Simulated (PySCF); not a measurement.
# BGeH₅O₂S: NMR shifts and electronic excitations at several levels of theory, part 2 of 2

PySCF 2.14.0. Atoms count from 0. The steps go on from the part before.

### 9 NMR shieldings: PBE0/pcSseg-0

What the job is given:

```
{"job": {"kind": "nmr", "xc": "PBE0", "basis": "pcSseg-0", "pop": true}, "charge": 0, "multiplicity": 1}
O     -0.486520    -1.387994     0.786711
B     -0.785777    -0.265609     0.080125
O     -1.945454    -0.055952    -0.590654
Ge     0.695337     1.181268    -0.003550
S      2.519663     0.167179    -0.838020
H     -1.159657    -2.079175     0.779044
H     -2.586635    -0.776224    -0.545503
H      1.034148     1.801564     1.370524
H      0.411946     2.324663    -0.992927
H      2.354543    -0.931187    -0.068332
```

With the program's defaults for keys left out, this is: GIAO PBE0/pcSseg-0 NMR shielding, non-relativistic, gas phase.

Output:

```text
coarse grid: 41632 points
cycle   1  E = -2649.6122223131  dE = -5.903e-01  |g| = 7.697e-01  |ddm| = 3.103e+00
cycle   2  E = -2649.5424639179  dE =  6.976e-02  |g| = 1.011e+00  |ddm| = 1.707e+00
cycle   3  E = -2649.7314311707  dE = -1.890e-01  |g| = 5.007e-02  |ddm| = 9.148e-01
cycle   4  E = -2649.7319920548  dE = -5.609e-04  |g| = 2.050e-02  |ddm| = 8.548e-02
cycle   5  E = -2649.7320966120  dE = -1.046e-04  |g| = 6.150e-03  |ddm| = 3.298e-02
cycle   6  E = -2649.7321044379  dE = -7.826e-06  |g| = 2.082e-03  |ddm| = 8.166e-03
final grid: 85272 points
cycle   7  E = -2649.7321057585  dE =  1.200e-06  |g| = 3.387e-03  |ddm| = 4.783e-03
cycle   8  E = -2649.7321020692  dE =  3.689e-06  |g| = 5.677e-03  |ddm| = 7.058e-03
cycle   9  E = -2649.7321078649  dE = -5.796e-06  |g| = 1.709e-04  |ddm| = 4.312e-03
cycle  10  E = -2649.7321078745  dE = -9.622e-09  |g| = 1.852e-05  |ddm| = 3.058e-04
cycle  11  E = -2649.7321078746  dE = -6.366e-11  |g| = 2.999e-06  |ddm| = 2.818e-05
converged SCF energy = -2649.7321078746

GIAO shielding tensors (ppm)
atom      isotropic    diamagn.    paramagn.     s11        s22        s33       span
  0 O      196.211     394.237    -198.026     88.863    234.720    265.051    176.188
  1 B       74.417     195.369    -120.952     53.346     71.536     98.368     45.022
  2 O      191.106     393.425    -202.319     83.631    229.655    260.032    176.401
  3 Ge    1733.306    2746.531   -1013.225   1618.795   1712.620   1868.503    249.709
  4 S      846.320    1055.617    -209.296    718.660    773.202   1047.099    328.439
  5 H       29.742      29.796      -0.054     24.126     25.891     39.207     15.082
  6 H       29.526      29.465       0.061     24.101     25.633     38.845     14.744
  7 H       27.731      28.362      -0.631     21.046     23.106     39.042     17.996
  8 H       27.923      28.571      -0.648     21.293     23.438     39.037     17.744
  9 H       33.546      29.928       3.618     24.383     31.480     44.775     20.392
```

Run time: 6 s. Hardware: 1 thread of Arm Neoverse V1, shared host; peak memory 0.46 GiB.

This run: δ O0 144.2, B1 30.5, Ge3 -185, S4 -331, H7 5.01, H5 3.20 ppm (means over like atoms).

### 10 TDDFT and polarisability: HF/def2-SVPD

Same as in step 9 but for these lines:

```diff
@@ -1,2 +1,2 @@
-{"job": {"kind": "nmr", "xc": "PBE0", "basis": "pcSseg-0", "pop": true}, "charge": 0, "multiplicity": 1}
+{"job": {"kind": "uv", "xc": "HF", "basis": "def2-SVPD", "ip": true}, "charge": 0, "multiplicity": 1}
 O     -0.486520    -1.387994     0.786711
```

Level: TDDFT HF/def2-SVPD, vertical, gas phase, core orbitals frozen in the response.

Output:

```text
final grid: 85272 points
cycle   1  E = -2649.7295071700  dE = -1.605e-01  |g| = 6.604e-01  |ddm| = 3.653e+00
cycle   2  E = -2649.8186193291  dE = -8.911e-02  |g| = 3.487e-01  |ddm| = 1.202e+00
cycle   3  E = -2649.8412177505  dE = -2.260e-02  |g| = 6.079e-02  |ddm| = 4.256e-01
cycle   4  E = -2649.8426138217  dE = -1.396e-03  |g| = 1.289e-02  |ddm| = 1.593e-01
cycle   5  E = -2649.8427087404  dE = -9.492e-05  |g| = 3.335e-03  |ddm| = 4.194e-02
cycle   6  E = -2649.8427156267  dE = -6.886e-06  |g| = 1.025e-03  |ddm| = 9.880e-03
cycle   7  E = -2649.8427163773  dE = -7.507e-07  |g| = 2.648e-04  |ddm| = 2.984e-03
cycle   8  E = -2649.8427164283  dE = -5.101e-08  |g| = 1.142e-04  |ddm| = 7.790e-04
cycle   9  E = -2649.8427164333  dE = -4.947e-09  |g| = 2.541e-05  |ddm| = 2.046e-04
cycle  10  E = -2649.8427164338  dE = -4.879e-10  |g| = 5.780e-06  |ddm| = 9.024e-05
converged SCF energy = -2649.8427164338

Static polarisability (au): isotropic 70.893, principal 61.549 70.499 80.632

Singlet excitations
state   eV       nm        f      main configurations
  1   6.1984    200.0   0.01832   H->L+1 0.40, H->L+8 0.14, H->L+12 0.10
  2   6.5301    189.9   0.02058   H->L+1 0.35, H->L+2 0.18, H->L+8 0.14
  3   7.5680    163.8   0.12371   H-1->L+1 0.18, H->L+4 0.13, H-2->L+1 0.09
  4   7.7340    160.3   0.05612   H->L 0.44, H->L+8 0.09
  5   8.1488    152.2   0.01716   H->L+2 0.19, H->L+4 0.18, H->L 0.17
  6   8.2517    150.3   0.05213   H->L+7 0.18, H-1->L+1 0.15, H->L+9 0.15
  7   8.3664    148.2   0.03540   H->L+5 0.43, H->L+3 0.15
  8   8.3917    147.7   0.14694   H->L+2 0.26, H->L+6 0.19, H->L+4 0.18
  9   8.4828    146.2   0.01496   H-1->L 0.15, H->L+9 0.10, H-1->L+2 0.08
 10   8.6133    143.9   0.06742   H->L+4 0.18, H->L+5 0.18, H->L+6 0.11

Triplet excitations (Tamm-Dancoff, eV): 5.5138 5.8875 6.1952 6.9606
Vertical ionisation energy (delta-SCF) = 8.1195 eV
```

Wall time 14 s (1 thread of Arm Neoverse V1, shared host); peak memory 0.76 GiB.

Frontier orbitals and where they lie:

| orbital | eV | atoms |
| --- | --- | --- |
| HOMO−3 | -12.72 | Ge3 37 %, H7 24 %, H8 17 % |
| HOMO−2 | -12.16 | Ge3 34 %, S4 21 %, H8 18 % |
| HOMO−1 | -11.12 | S4 52 %, Ge3 23 %, B1 12 % |
| HOMO | -9.61 | S4 72 %, Ge3 11 %, H9 6 % |
| LUMO | 1.22 | B1 42 %, O0 17 %, O2 16 % |
| LUMO+1 | 2.28 | S4 40 %, Ge3 19 %, O0 9 % |
| LUMO+2 | 2.65 | Ge3 39 %, S4 25 %, O2 7 % |

With each of the 10 states as a Gaussian band of 0.4 eV half-width at 1/e, the curve within the window shown has maxima at 194 nm (ε 1,300), 161 nm (ε 7,700), 148 nm (ε 13,000) L/(mol cm). Beyond the last state computed it falls off for lack of states. The curve at chosen wavelengths:

nm, ε (L/mol/cm) and a bar:
```
      139       3208 ########
      142       7169 #################
      146      11940 #############################
      149      12293 ##############################
      152      10285 #########################
      155       8292 ####################
      159       7644 ###################
      162       7606 ##################
      165       6750 ################
      169       4408 ###########
      172       2639 ######
      175       1426 ###
      178        837 ##
      182        733 ##
      185        901 ##
      188       1110 ###
      191       1267 ###
      195       1325 ###
      198       1251 ###
      201       1099 ##
      205        832 ##
      208        624 #
      211        439 #
      214        290 
      218        152 
      221         88
```

Ground-state properties from the same run:

| property | computed |
| --- | --- |
| dipole moment (D) | 4.87 |
| polarisability (Å³) | 10.51 |
| HOMO–LUMO gap (eV) | 10.83 |
| −ε(HOMO) (eV) | 9.61 |

### 11 Ultraviolet spectrum: LDA/def2-SVPD

Same as in step 10 but for these lines:

```diff
@@ -1,2 +1,2 @@
-{"job": {"kind": "uv", "xc": "HF", "basis": "def2-SVPD", "ip": true}, "charge": 0, "multiplicity": 1}
+{"job": {"kind": "uv", "xc": "LDA", "basis": "def2-SVPD", "ip": true}, "charge": 0, "multiplicity": 1}
 O     -0.486520    -1.387994     0.786711
```

Level: TDDFT LDA/def2-SVPD, vertical, gas phase, core orbitals frozen in the response.

Output:

```text
coarse grid: 41632 points
cycle   1  E = -2647.0525330638  dE = -9.009e-02  |g| = 1.069e+00  |ddm| = 3.976e+00
cycle   2  E = -2646.4936010205  dE =  5.589e-01  |g| = 2.009e+00  |ddm| = 3.157e+00
cycle   3  E = -2647.2382460107  dE = -7.446e-01  |g| = 2.148e-01  |ddm| = 2.185e+00
cycle   4  E = -2647.2459495044  dE = -7.703e-03  |g| = 5.078e-02  |ddm| = 2.146e-01
cycle   5  E = -2647.2462370000  dE = -2.875e-04  |g| = 1.955e-02  |ddm| = 8.441e-02
cycle   6  E = -2647.2463533756  dE = -1.164e-04  |g| = 6.572e-03  |ddm| = 4.033e-02
cycle   7  E = -2647.2463638934  dE = -1.052e-05  |g| = 2.195e-03  |ddm| = 9.960e-03
cycle   8  E = -2647.2463646972  dE = -8.038e-07  |g| = 1.035e-03  |ddm| = 3.360e-03
final grid: 85272 points
cycle   9  E = -2647.2462972950  dE =  8.498e-07  |g| = 2.226e-03  |ddm| = 9.272e-03
cycle  10  E = -2647.2462924062  dE =  4.889e-06  |g| = 5.265e-03  |ddm| = 8.259e-03
cycle  11  E = -2647.2462984344  dE = -6.028e-06  |g| = 4.037e-04  |ddm| = 5.308e-03
cycle  12  E = -2647.2462984841  dE = -4.970e-08  |g| = 7.016e-05  |ddm| = 7.073e-04
cycle  13  E = -2647.2462984852  dE = -1.175e-09  |g| = 7.372e-06  |ddm| = 9.011e-05
cycle  14  E = -2647.2462984853  dE = -1.228e-11  |g| = 1.428e-06  |ddm| = 1.386e-05
converged SCF energy = -2647.2462984853

Static polarisability (au): isotropic 83.339, principal 70.012 81.773 98.232

Singlet excitations
state   eV       nm        f      main configurations
  1   4.2085    294.6   0.02121   H->L 0.92
  2   4.3105    287.6   0.00177   H->L+1 0.93
  3   5.3469    231.9   0.01795   H->L+2 0.95
  4   5.5546    223.2   0.00615   H->L+3 0.97
  5   5.8988    210.2   0.12102   H-1->L+1 0.74, H-1->L 0.23
  6   6.0472    205.0   0.00807   H->L+4 0.77, H-1->L 0.13
  7   6.1517    201.5   0.06194   H-1->L 0.52, H->L+4 0.21, H-1->L+1 0.17
  8   6.3351    195.7   0.00297   H->L+5 0.98
  9   6.5377    189.6   0.01321   H-2->L 0.45, H->L+6 0.44
 10   6.5889    188.2   0.02755   H-2->L+1 0.79, H->L+6 0.12

Triplet excitations (Tamm-Dancoff, eV): 3.9721 4.2497 5.0428 5.3482
Vertical ionisation energy (delta-SCF) = 8.8935 eV
Vertical electron affinity (delta-SCF) = -0.6492 eV
```

It took 48 s on 1 thread of Arm Neoverse V1, shared host; peak memory 0.62 GiB.

In short: HOMO -5.74 eV, LUMO -1.66 eV; lowest singlet 4.21 eV.

### 12 TDDFT and polarisability: PBE/def2-SVPD

Same as in step 11 but for these lines:

```diff
@@ -1,2 +1,2 @@
-{"job": {"kind": "uv", "xc": "LDA", "basis": "def2-SVPD", "ip": true}, "charge": 0, "multiplicity": 1}
+{"job": {"kind": "uv", "xc": "PBE", "basis": "def2-SVPD", "ip": true}, "charge": 0, "multiplicity": 1}
 O     -0.486520    -1.387994     0.786711
```

Level: TDDFT PBE/def2-SVPD, vertical, gas phase, core orbitals frozen in the response.

Output:

```text
coarse grid: 41632 points
cycle   1  E = -2652.2425334431  dE = -8.320e-02  |g| = 1.061e+00  |ddm| = 3.990e+00
cycle   2  E = -2651.6819222447  dE =  5.606e-01  |g| = 1.990e+00  |ddm| = 2.882e+00
cycle   3  E = -2652.4314923818  dE = -7.496e-01  |g| = 1.937e-01  |ddm| = 1.970e+00
cycle   4  E = -2652.4378193400  dE = -6.327e-03  |g| = 5.545e-02  |ddm| = 2.081e-01
cycle   5  E = -2652.4381753980  dE = -3.561e-04  |g| = 1.883e-02  |ddm| = 8.469e-02
cycle   6  E = -2652.4382829005  dE = -1.075e-04  |g| = 6.285e-03  |ddm| = 3.740e-02
cycle   7  E = -2652.4382921216  dE = -9.221e-06  |g| = 2.105e-03  |ddm| = 8.890e-03
final grid: 85272 points
cycle   8  E = -2652.4382451835  dE =  3.494e-06  |g| = 4.705e-03  |ddm| = 1.191e-02
cycle   9  E = -2652.4382257834  dE =  1.940e-05  |g| = 1.096e-02  |ddm| = 1.416e-02
cycle  10  E = -2652.4382496201  dE = -2.384e-05  |g| = 7.462e-04  |ddm| = 9.525e-03
cycle  11  E = -2652.4382497573  dE = -1.372e-07  |g| = 8.326e-05  |ddm| = 9.589e-04
cycle  12  E = -2652.4382497591  dE = -1.763e-09  |g| = 1.941e-05  |ddm| = 1.315e-04
cycle  13  E = -2652.4382497591  dE = -9.823e-11  |g| = 2.563e-06  |ddm| = 2.533e-05
converged SCF energy = -2652.4382497591

Static polarisability (au): isotropic 82.214, principal 69.035 80.536 97.072

Singlet excitations
state   eV       nm        f      main configurations
  1   4.2764    289.9   0.01851   H->L 0.85, H->L+1 0.15
  2   4.4099    281.1   0.00496   H->L+1 0.85, H->L 0.14
  3   5.4119    229.1   0.01702   H->L+2 0.95
  4   5.6090    221.0   0.00556   H->L+3 0.97
  5   5.9182    209.5   0.11331   H-1->L 0.52, H-1->L+1 0.45
  6   6.0568    204.7   0.00401   H->L+4 0.92
  7   6.2544    198.2   0.07402   H-1->L+1 0.45, H-1->L 0.36
  8   6.3601    194.9   0.00674   H->L+5 0.97
  9   6.5649    188.9   0.03410   H->L+6 0.63, H-2->L 0.30
 10   6.6052    187.7   0.02314   H-2->L+1 0.46, H-2->L 0.27, H->L+6 0.21

Triplet excitations (Tamm-Dancoff, eV): 4.0543 4.2826 5.0797 5.3399
Vertical ionisation energy (delta-SCF) = 8.7702 eV
Vertical electron affinity (delta-SCF) = -0.2795 eV
```

Run time: 63 s. Hardware: 1 thread of Arm Neoverse V1, shared host; peak memory 0.62 GiB.

This run: HOMO -5.67 eV, LUMO -1.46 eV; lowest singlet 4.28 eV.

### 13 Comparing the runs: NMR shifts

Shifts (ppm), means over like atoms, with basis size and wall time:

| run | H7 | H5 | H9 | O0 | B1 | Ge3 | S4 | functions | time |
| --- | --- | --- | --- | --- | --- | --- | --- | --- | --- |
| PBE0/6-31G* | 4.74 | 3.22 | -0.30 | 116.1 | 26.2 | -144 | -240 | 102 | 9.5 s |
| PBE0/def2-SVP | 4.52 | 3.27 | -0.59 | 128.3 | 30.2 | -163 | -252 | 117 | 9.8 s |
| PBE0/def2-TZVP | 4.71 | 3.06 | -0.17 | 137.1 | 30.2 | -185 | -272 | 208 | 23 s |
| PBE0/cc-pVDZ | 4.47 | 3.09 | -0.55 | 131.0 | 30.2 | -149 | -261 | 112 | 11 s |
| PBE0/cc-pVTZ | 4.54 | 3.38 | -0.29 | 138.1 | 29.5 | -178 | -266 | 237 | 30 s |
| PBE0/aug-cc-pVDZ | 4.74 | 3.17 | -0.34 | 127.9 | 30.5 | -190 | -247 | 177 | 20 s |
| PBE0/pcSseg-0 | 5.01 | 3.20 | -0.71 | 144.2 | 30.5 | -185 | -331 | 75 | 6 s |

### 14 Comparing the runs: electronic excitations

Excitations and ground-state properties, with basis size and wall time:

| run | lowest singlet (eV) | brightest (eV) | f | gap (eV) | α (Å³) | μ (D) | functions | time |
| --- | --- | --- | --- | --- | --- | --- | --- | --- |
| HF/def2-SVPD | 6.20 | 8.39 | 0.147 | 10.83 | 10.51 | 4.87 | 171 | 14 s |
| LDA/def2-SVPD | 4.21 | 5.90 | 0.121 | 4.08 | 12.35 | 4.57 | 171 | 48 s |
| PBE/def2-SVPD | 4.28 | 5.92 | 0.113 | 4.20 | 12.18 | 4.50 | 171 | 63 s |

### 15 What came out

The summary covers parts 1 to 2.

| quantity | value |
| --- | --- |
| point group | C1 |
| rotational constants (main isotopes) | 3.79, 1.51, 1.24 GHz |
| ¹H shifts against TMS (PBE0/6-31G*, means over atoms taken as alike) | 4.74, 3.22, -0.30 ppm |
| ¹⁷O shifts against H2O (PBE0/6-31G*, means over atoms taken as alike) | 116.1 ppm |
| ¹¹B shifts against BF3·OEt2 (PBE0/6-31G*) | 26.2 ppm |
| ⁷³Ge shifts against GeMe4 (PBE0/6-31G*) | -144 ppm |
| ³³S shifts against CS2 (PBE0/6-31G*) | -240 ppm |
| lowest singlet (HF/def2-SVPD) | 6.20 eV (200 nm), f = 0.018 |
| brightest single state of those computed | state 8, 8.39 eV, f = 0.147 |
| lowest triplet | 5.51 eV |
| vertical ionisation energy (ΔSCF) | 8.12 eV |
| range of the shift of S4 | -331 to -240 ppm |
| range of the lowest singlet | 4.21 to 6.20 eV |

In words: Single values in the summary come from the first run of each kind that ended normally (PBE0/6-31G*; HF/def2-SVPD), which need not be the best level. The optimisation took 16 steps and gained 0.127 eV; among the close pairs (by a distance rule), Ge3–S4 changed most, from 2.204 to 2.248 Å. At PBE0/6-31G*: The largest span, 305 ppm, is at S4, where the paramagnetic term is -270 ppm. The lowest singlet, at 6.20 eV, is HOMO→LUMO+1 0.40, HOMO→LUMO+8 0.14 and is weak; of the 10 states computed, the strongest absorption comes from states 7 to 8 together at 8.39 eV. The lowest triplet lies 0.68 eV below the lowest singlet (triplets in Tamm-Dancoff, singlets in full TDDFT). At HF/def2-SVPD, the highest states lie near or above the ionisation energy, where they hang on the basis. The orbital energy would give 9.61 eV for ionisation, ΔSCF gives 8.12 eV. Across the 7 runs the shift of S4 moves most, between -331 (PBE0/pcSseg-0) and -240 ppm (PBE0/6-31G*). Part of that comes from the computed reference. The lowest singlet runs from 4.21 eV (LDA/def2-SVPD) to 6.20 eV (HF/def2-SVPD), while the orbital gap spans 4.08 to 10.83 eV: the excitation energy moves far less from run to run than the orbital gap does. The lowest state need not be the same one in every run. The runs solved for a few states only, so the brightest column depends on that window. Spin-orbit coupling is left out, which matters for shieldings and couplings at and beside the heavy atoms.
